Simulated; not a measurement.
# CsFe2As2 (I4/mmm): which magnetic order lies lowest, part 4 of 4

Which of a few magnetic orders of CsFe2As2 (I4/mmm) is lowest at one geometry?

DFT PBE, scalar-relativistic, plane waves, PAW.

### Step 6. Antiferromagnetic, propagation vector (1/2, 1/2, 0)

The input, input.yaml:

```yaml
crystal:
  lattice:
    - [1.8732236042, -1.8732236042, -7.815851096]
    - [1.8732236042, -1.8732236042, 7.815851096]
    - [-3.7464472083, -3.7464472083, 0.0]
  atoms:
    - { symbol: Cs, position: [0.0, 0.0, 0.0] }
    - { symbol: Fe, position: [-0.5, 0.0, -0.25], spin: 2.5 }
    - { symbol: Fe, position: [0.0, 0.5, -0.25], spin: 2.5 }
    - { symbol: As, position: [-0.3410982933, 0.3410982933, 0.0] }
    - { symbol: As, position: [-0.6589017067, 0.6589017067, 0.0] }
    - { symbol: Cs, position: [0.5, 0.5, 0.5] }
    - { symbol: Fe, position: [0.0, 0.5, 0.25], spin: -2.5 }
    - { symbol: Fe, position: [0.5, 1.0, 0.25], spin: -2.5 }
    - { symbol: As, position: [0.1589017067, 0.8410982933, 0.5] }
    - { symbol: As, position: [-0.1589017067, 1.1589017067, 0.5] }
basis:
  ecutwfc: 300
  ecutrho_ratio: 4
kpoints:
  mp_grid: { grid: [4, 4, 4] }
hamiltonian:
  xc: pbe
scf:
  occupations: { method: gaussian, width: 0.05 }
  lower_state_search: "off"
output:
  forces: true
  stress: true
  eigenvalues: true
  populations: true
magnetization:
  spin_polarized: true
```

Launch:

```
$ dft run input.yaml --threads 1 --pin off --max-ram 2560MiB --backend cpu --events-out ev --progress --plain --runs-dir out
```

The program printed:

```text
Warning: basis.ecutwfc = 300 eV is below the records' recommended 420 eV, and the density's cutoff is lower with it unless basis.ecutrho_ratio is high enough to keep the records' density cutoff: compare with a run at a higher cutoff
Warning: basis.ecutrho_ratio = 4 (ecutrho = 1200 eV) is below the records' recommended 1680 eV
Warning: RAYON_NUM_THREADS=1 ignored (pool sized by the plan → 1); use --threads N
Engine: dft, x86_64-unknown-linux-gnu
Pseudopotentials: kind: paw
Pseudopotential: Cs, paw, valence charge 9, recommended cutoff 420 eV (normal), Cs.paw
Pseudopotential: Fe, paw, valence charge 16, recommended cutoff 420 eV (normal), Fe.paw
Pseudopotential: As, paw, valence charge 15, recommended cutoff 420 eV (normal), As.paw
Functional definition: PBE
  parameter kappa = 0.804
  parameter beta = 0.06672455060314922
  exchange = pbe_x(kappa = kappa, mu = beta*pi^2/3)
  correlation = pbe_c(beta = beta)
Crystal: 10 atoms, lattice volume = 219.404 Å³
Basis set: ecut = 300 eV, 2607 PW (Γ), exchange–correlation on 96×96×60 points (8 copies of the dense FFT grid, shifted against one another)
Bands: 92, of which v1, the nominal top of the filled ones, is band 71 counted from 1 (70 counted from 0)
Symmetry: 8 space group operations
Space group: Cmme (ITA 67), of the structure as read, at distance tolerance 6.0e-5 Å
Magnetic group: BNS 67.510 (UNI 608), of the structure as read, at distance tolerance 6.0e-5 Å
k-points: 21 of 64
Non-local potential: Cs, projectors of the file, l = 0: 3, l = 1: 2, l = 2: 2, l = 3: 2
Non-local potential: Fe, projectors of the file, l = 0: 3, l = 1: 2, l = 2: 3, l = 3: 1
Non-local potential: As, projectors of the file, l = 0: 2, l = 1: 2, l = 2: 3, l = 3: 1
PAW form: soft (Blöchl's): semilocal exchange-correlation on the pseudo side does not see the compensation charge
PAW one-centre angular grid: Cs, 194 points (default); XC on 64 Gauss nodes
PAW one-centre angular grid: Fe, 590 points (default); XC on 64 Gauss nodes
PAW one-centre angular grid: As, 590 points (default); XC on 64 Gauss nodes
Initial density: superposition of atomic densities (chi_scale 0.1, normalization cell, long waves kept (reshape's long-wave potential 0.12 eV rms))
Starting moments: Σ|m| = 10 μB on 4 of 10 sites
Starting magnetic order: antiferromagnet; a translation exchanges its spin sublattices: spin-degenerate at every k-point
Initial wavefunctions: pseudopotential atomic-orbital guess
Functional: x = pbe(κ = 0.804, μ = 0.2195149727645171), c = pbe(β = 0.06672455060314922)
SCF iter   1: F=—  HF=-48690.947111 eV  |F-HF|=—  |Δ(HF+E_count)|=         —  Δρ=5.30e-2 (↑5.30e-2 ↓5.30e-2)  dr2=1.97e1  dr2_m=2.51e0  M=0.000 μB ∫|m|=7.090 μB  β_m=0.30  ethr=3.10e-3  ⟨swp⟩=5.5  Hψ=6503  notcnv=0  defer=74
preconditioner: auto → Kerker (q_TF=auto, 2.537 Å⁻¹)  [metal: Δε(μ)=0.006 eV  Ē_g=8.135 eV  σ=0.050 eV  W_gap=0.06  n_scr=56 (ndim 8)  ℏωp=20.4 eV  f_vac=0.004  D(μ)=8.52/eV (n_scr^D=64)]
spin=Collinear: Kerker preconditioning applied to the charge; magnetization (m = ρ↑ − ρ↓) channel mixes plain (no charge-response kernel on spin).
SCF iter   2: F=—  HF=-48689.669839 eV  |F-HF|=—  |Δ(HF+E_count)|=    1.28e0  Δρ=2.79e-2 (↑2.79e-2 ↓2.79e-2)  dr2=4.36e0  dr2_m=4.34e-1  M=0.000 μB ∫|m|=8.103 μB  β_m=0.30  ethr=3.10e-3  ⟨swp⟩=2.0  Hψ=2860  notcnv=0  defer=274
preconditioner: auto → Resta (q_TF=auto, 2.537 Å⁻¹)  ε∞=7.4  [insulator: Δε(μ)=0.049 eV  Ē_g=8.031 eV  σ=0.050 eV  W_gap=0.51  n_scr=56 (ndim 8)  ℏωp=20.4 eV  f_vac=0.004  D(μ)=9.33/eV (n_scr^D=88)  ε∞_Penn≈7.4]
spin=Collinear: Resta preconditioning applied to the charge; magnetization (m = ρ↑ − ρ↓) channel mixes plain (no charge-response kernel on spin).
SCF iter   3: F=—  HF=-48689.183533 eV  |F-HF|=—  |Δ(HF+E_count)|=   4.86e-1  Δρ=1.92e-2 (↑1.92e-2 ↓1.92e-2)  dr2=1.83e0  dr2_m=4.77e-1  M=0.000 μB ∫|m|=7.644 μB  β_m=0.30  ethr=3.07e-3  ⟨swp⟩=2.0  Hψ=2285  notcnv=0  defer=270
SCF iter   4: F=—  HF=-48688.693107 eV  |F-HF|=—  |Δ(HF+E_count)|=   4.90e-1  Δρ=7.88e-3 (↑7.88e-3 ↓7.88e-3)  dr2=8.99e-2  dr2_m=1.10e-1  M=0.000 μB ∫|m|=7.917 μB  β_m=1.00  ethr=1.29e-3  ⟨swp⟩=2.2  Hψ=2811  notcnv=0  defer=277
SCF iter   5: F=—  HF=-48688.741690 eV  |F-HF|=—  |Δ(HF+E_count)|=   4.86e-2  Δρ=2.75e-3 (↑2.75e-3 ↓2.75e-3)  dr2=7.68e-2  dr2_m=3.41e-3  M=0.000 μB ∫|m|=7.927 μB  β_m=0.30  ethr=6.33e-5  ⟨swp⟩=2.0  Hψ=3370  notcnv=0  defer=277
SCF iter   6: F=—  HF=-48688.746127 eV  |F-HF|=—  |Δ(HF+E_count)|=   4.44e-3  Δρ=2.90e-3 (↑2.90e-3 ↓2.90e-3)  dr2=3.46e-3  dr2_m=1.58e-2  M=0.000 μB ∫|m|=7.791 μB  β_m=0.30  ethr=5.41e-5  ⟨swp⟩=2.0  Hψ=3005  notcnv=0  defer=274
Mixer restart at iter 6: flushing history
spin-set hold released at iteration 6 (site moments contracting): the magnetisation degrees of freedom join the quasi-Newton model from the next iteration; the mixer history was flushed
SCF iter   7: F=—  HF=-48688.745375 eV  |F-HF|=—  |Δ(HF+E_count)|=   7.51e-4  Δρ=3.30e-3 (↑3.30e-3 ↓3.30e-3)  dr2=4.71e-3  dr2_m=2.09e-2  M=0.000 μB ∫|m|=7.703 μB  β_m=0.65  ethr=2.43e-6  ⟨swp⟩=2.0  Hψ=3039  notcnv=0  defer=274
SCF iter   8: F=—  HF=-48688.761914 eV  |F-HF|=—  |Δ(HF+E_count)|=   1.65e-2  Δρ=3.62e-3 (↑3.62e-3 ↓3.62e-3)  dr2=3.89e-2  dr2_m=1.64e-2  M=0.000 μB ∫|m|=7.510 μB  β_m=0.82  ethr=2.43e-6  ⟨swp⟩=2.0  Hψ=3298  notcnv=0  defer=274
SCF iter   9: F=—  HF=-48688.795141 eV  |F-HF|=—  |Δ(HF+E_count)|=   3.32e-2  Δρ=6.35e-3 (↑6.35e-3 ↓6.35e-3)  dr2=2.56e-1  dr2_m=3.07e-2  M=0.000 μB ∫|m|=7.056 μB  β_m=0.17  ethr=2.43e-6  ⟨swp⟩=3.0  Hψ=3568  notcnv=0  defer=274  recentre
SCF iter  10: F=—  HF=-48688.763859 eV  |F-HF|=—  |Δ(HF+E_count)|=   3.13e-2  Δρ=2.72e-3 (↑2.72e-3 ↓2.72e-3)  dr2=1.26e-2  dr2_m=1.16e-2  M=0.000 μB ∫|m|=7.383 μB  β_m=0.41  ethr=2.43e-6  ⟨swp⟩=2.7  Hψ=3820  notcnv=0  defer=269
SCF iter  11: F=—  HF=-48688.776278 eV  |F-HF|=—  |Δ(HF+E_count)|=   1.24e-2  Δρ=1.42e-3 (↑1.42e-3 ↓1.42e-3)  dr2=1.73e-3  dr2_m=3.52e-3  M=0.000 μB ∫|m|=6.873 μB  β_m=0.74  ethr=2.43e-6  ⟨swp⟩=2.1  Hψ=3353  notcnv=0  defer=269
SCF iter  12: F=—  HF=-48688.781168 eV  |F-HF|=—  |Δ(HF+E_count)|=   4.89e-3  Δρ=5.40e-4 (↑5.40e-4 ↓5.40e-4)  dr2=5.09e-4  dr2_m=4.46e-4  M=0.000 μB ∫|m|=6.438 μB  β_m=0.87  ethr=1.21e-6  ⟨swp⟩=2.2  Hψ=3398  notcnv=0  defer=269
SCF iter  13: F=—  HF=-48688.781811 eV  |F-HF|=—  |Δ(HF+E_count)|=   6.44e-4  Δρ=1.84e-4 (↑1.84e-4 ↓1.84e-4)  dr2=2.48e-4  dr2_m=9.00e-6  M=0.000 μB ∫|m|=6.233 μB  β_m=0.90  ethr=3.59e-7  ⟨swp⟩=2.2  Hψ=3168  notcnv=0  defer=269
SCF iter  14: F=—  HF=-48688.781808 eV  |F-HF|=—  |Δ(HF+E_count)|=   3.17e-6  Δρ=8.69e-5 (↑8.69e-5 ↓8.69e-5)  dr2=4.32e-5  dr2_m=3.04e-6  M=0.000 μB ∫|m|=6.243 μB  β_m=0.95  ethr=1.75e-7  ⟨swp⟩=1.9  Hψ=1848  notcnv=0  defer=269
SCF iter  15: F=—  HF=-48688.781793 eV  |F-HF|=—  |Δ(HF+E_count)|=   1.53e-5  Δρ=2.73e-5 (↑2.73e-5 ↓2.73e-5)  dr2=2.07e-6  dr2_m=5.11e-7  M=0.000 μB ∫|m|=6.252 μB  β_m=0.85  ethr=3.04e-8  ⟨swp⟩=2.0  Hψ=2197  notcnv=0  defer=269
SCF iter  16: F=—  HF=-48688.781793 eV  |F-HF|=—  |Δ(HF+E_count)|=   1.91e-7  Δρ=9.80e-6 (↑9.80e-6 ↓9.80e-6)  dr2=5.40e-7  dr2_m=7.06e-8  M=0.000 μB ∫|m|=6.251 μB  β_m=0.90  ethr=1.46e-9  ⟨swp⟩=2.0  Hψ=2811  notcnv=0  defer=269
SCF iter  17: F=-48688.781793 eV  HF=-48688.781793 eV  |F-HF|=3.13e-9  |Δ(HF+E_count)|=   1.03e-7  Δρ=2.20e-6 (↑2.20e-6 ↓2.20e-6)  dr2=3.70e-8  dr2_m=4.10e-9  M=0.000 μB ∫|m|=6.249 μB  ethr=7.04e-11  ⟨swp⟩=9.7  Hψ=9299  notcnv=0
SCF 1 converged in 17 iterations: F = -48688.781793 eV  dr2 = 3.70e-8
SCF converged after 17 iterations
Magnetization: 0.0000 μB (71.0000 up, 71.0000 down)
Absolute magnetization: 6.2606 μB (∫|ρ↑−ρ↓|, with the PAW one-centre terms)
Spin contamination: 2.2177 ħ² per cell (⟨S²⟩ above its minimum at these occupations)
Per-site moments (μB) at R_I (Å): [(-3.967291541802666e-16, 1.4979892605488732), (1.3754534412873205, 0.970629556755744), (1.3754534412873203, 0.970629556755744), (1.4285041166128084e-16, 0.9706295567557442), (2.3042790940920665e-16, 0.9706295567557438), (3.940044388796943e-16, 1.4979892605488734), (-1.37545344128732, 0.9706295567557438), (-1.3754534412873203, 0.970629556755744), (-1.1373750473662696e-16, 0.970629556755744), (-1.6245259256080514e-16, 0.970629556755744)]
Free energy (F): -48688.781793 eV
Harris-Foulkes:  -48688.781793 eV  (|F-HF|=3.13e-9)
Internal energy: -48688.762521 eV  (E = F + TS)
E sigma→0 (E₀):  -48688.772157 eV
Entropy (-TS):   -0.019272 eV (-1.927 meV/atom)
Fermi energy:    10.603111 eV
--- Per-component energies (eV) ---
  E_band       = -2241.568968
  E_kinetic    = 2115.996500
  E_local      = -28779.297263  (includes V_loc(G=0)·N_el)
  E_nonlocal   = -1703.489429
  E_hartree    = 13848.615243
  E_xc         = -1140.030818
  E_vxc        = -1181.378600  (∫ρ·V_xc dr)
  E_paw        = -22978.753351  (= ΣΔE_a)
  E_vpaw       = -390.631350  (= ΣTr[D̂ρ^β])
  E_aug_tail   = 0.012979  (compensation charges beyond the density's cutoff)
  E_ewald      = -10051.816383
  E_smearing   = -0.019272  (= −TS)
  E_closure    = -0.000000  (closes the sum)
  Σ components = -48688.781793   (vs F -48688.781793, Δ=0.00e0)
--- Forces (eV/Å), atoms counted from 1 ---
  atom   1  Cs     0.00000000     0.00000000     0.00000000
  atom   2  Fe     0.00000000     0.00000000     0.00000000
  atom   3  Fe     0.00000000     0.00000000     0.00000000
  atom   4  As    -0.00000000    -0.00000000     0.00209570
  atom   5  As    -0.00000000    -0.00000000    -0.00209570
  atom   6  Cs    -0.00000000    -0.00000000     0.00000000
  atom   7  Fe     0.00000000    -0.00000000     0.00000000
  atom   8  Fe     0.00000000     0.00000000     0.00000000
  atom   9  As     0.00000000     0.00000000     0.00209570
  atom  10  As     0.00000000     0.00000000    -0.00209570
  max |Σ_I F_I| component: 1.19e-18 eV/Å
--- Stress (GPa, compression-positive) ---
        1.534446       1.161742       0.000000
        1.161742       1.534446      -0.000000
        0.000000       0.000000       0.280109
  P = ⅓ Tr σ = 1.1163 GPa (11.163 kbar)
--- Band table (eV; the first three rows and the last of 42) ---
[... 4 lines left out ...]
--- Löwdin populations: 10 sites ---
  site symbol       q [e]    m [muB]
     0     Cs      8.2076    -0.0000
     1     Fe     15.6009     1.4317
     2     Fe     15.6009     1.4317
     3     As     15.5290    -0.0000
     4     As     15.5290    -0.0000
     5     Cs      8.2076    -0.0000
     6     Fe     15.6009    -1.4317
     7     Fe     15.6009    -1.4317
     8     As     15.5290    -0.0000
     9     As     15.5290    -0.0000
  spilling = 0.007501 (of n_electrons = 142.000000)
```

Run time: 27 s. Hardware: 1 thread of Intel Xeon Platinum 8488C (Sapphire Rapids), shared host; peak memory 0.74 GiB.

This gives: volume 21.940 Å³/atom, pressure 1.12 GPa, a metal on this mesh, moments in the atoms' spheres Fe 1.38, -1.38 μB.

In this order, neighbours among magnetic atoms: 2 of 4 parallel, 0 of 4 parallel (shell by shell, nearest first).

### Step 7. No spin polarisation

The input, input.yaml:

```yaml
crystal:
  lattice:
    - [-1.8732236042, 1.8732236042, 7.815851096]
    - [1.8732236042, -1.8732236042, 7.815851096]
    - [1.8732236042, 1.8732236042, -7.815851096]
  atoms:
    - { symbol: Cs, position: [0.0, 0.0, 0.0] }
    - { symbol: Fe, position: [0.75, 0.25, 0.5] }
    - { symbol: Fe, position: [0.25, 0.75, 0.5] }
    - { symbol: As, position: [0.3410982933, 0.3410982933, 0.0] }
    - { symbol: As, position: [0.6589017067, 0.6589017067, 0.0] }
basis:
  ecutwfc: 300
  ecutrho_ratio: 4
kpoints:
  mp_grid: { grid: [6, 6, 6] }
hamiltonian:
  xc: pbe
scf:
  occupations: { method: gaussian, width: 0.05 }
output:
  forces: true
  stress: true
  eigenvalues: true
```

Launch:

```
$ dft run input.yaml --threads 1 --pin off --max-ram 2560MiB --backend cpu --events-out ev --progress --plain --runs-dir out
```

The program printed (excerpt; [...] marks lines left out):

```text
Warning: basis.ecutwfc = 300 eV is below the records' recommended 420 eV, and the density's cutoff is lower with it unless basis.ecutrho_ratio is high enough to keep the records' density cutoff: compare with a run at a higher cutoff
Warning: basis.ecutrho_ratio = 4 (ecutrho = 1200 eV) is below the records' recommended 1680 eV
Warning: RAYON_NUM_THREADS=1 ignored (pool sized by the plan → 1); use --threads N
[...]
[... 3 set-up lines as earlier in the session ...]
[...]
E sigma→0 (E₀):  -24344.286833 eV
Entropy (-TS):   -0.010838 eV (-2.168 meV/atom)
Fermi energy:    10.599508 eV
[...]
--- Forces (eV/Å), atoms counted from 1 ---
  atom   1  Cs     0.00000000     0.00000000     0.00000000
  atom   2  Fe    -0.00000000    -0.00000000    -0.00000000
  atom   3  Fe     0.00000000     0.00000000     0.00000000
  atom   4  As    -0.00000000     0.00000000    -0.50082893
  atom   5  As    -0.00000000     0.00000000     0.50082893
[...]
--- Stress (GPa, compression-positive) ---
       -0.847813      -0.000000       0.000000
       -0.000000      -0.847813       0.000000
        0.000000       0.000000      -1.840701
  P = ⅓ Tr σ = -1.1788 GPa (-11.788 kbar)
--- Band table (eV; the first three rows and the last of 30) ---
[...]
```

Run time: 4.1 s. Hardware: 1 thread of Intel Xeon Platinum 8488C (Sapphire Rapids), shared host; peak memory 0.45 GiB.

In short: volume 21.940 Å³/atom, pressure -1.18 GPa, no gap.

### Step 8. Comparison

Orders of one name are numbered as they were run above.

```csv
order,above the lowest (meV/atom),largest moment (μB),pressure (GPa),gap on the mesh (eV),order kept
ferromagnetic,0.0,1.08,0.0,0.00,yes
"antiferromagnetic, in the cell as typed",8.7,1.86,3.3,0.00,yes
"antiferromagnetic, propagation vector (1, 1, 1)",2.7,1.25,0.5,0.00,yes
"antiferromagnetic, propagation vector (1/2, 1/2, 0)",1.8,1.38,1.1,0.00,yes
no spin polarisation,26.3,0.00,-1.2,0.00,yes
```

The first row is the run of the earlier session that started with parallel moments (-4868.8837 eV/atom). A larger cell is measured against the parallel state in that same cell where that was run, so that mesh errors cancel.

### Step 9. What came out

This closing draws on all 4 parts.

```
    quantity  value
orders tried      5
```

These runs use low settings on purpose, so the order of the states isn't a property of the material. Only these orders were tried, at zero temperature; the one found in experiment may not be among them.
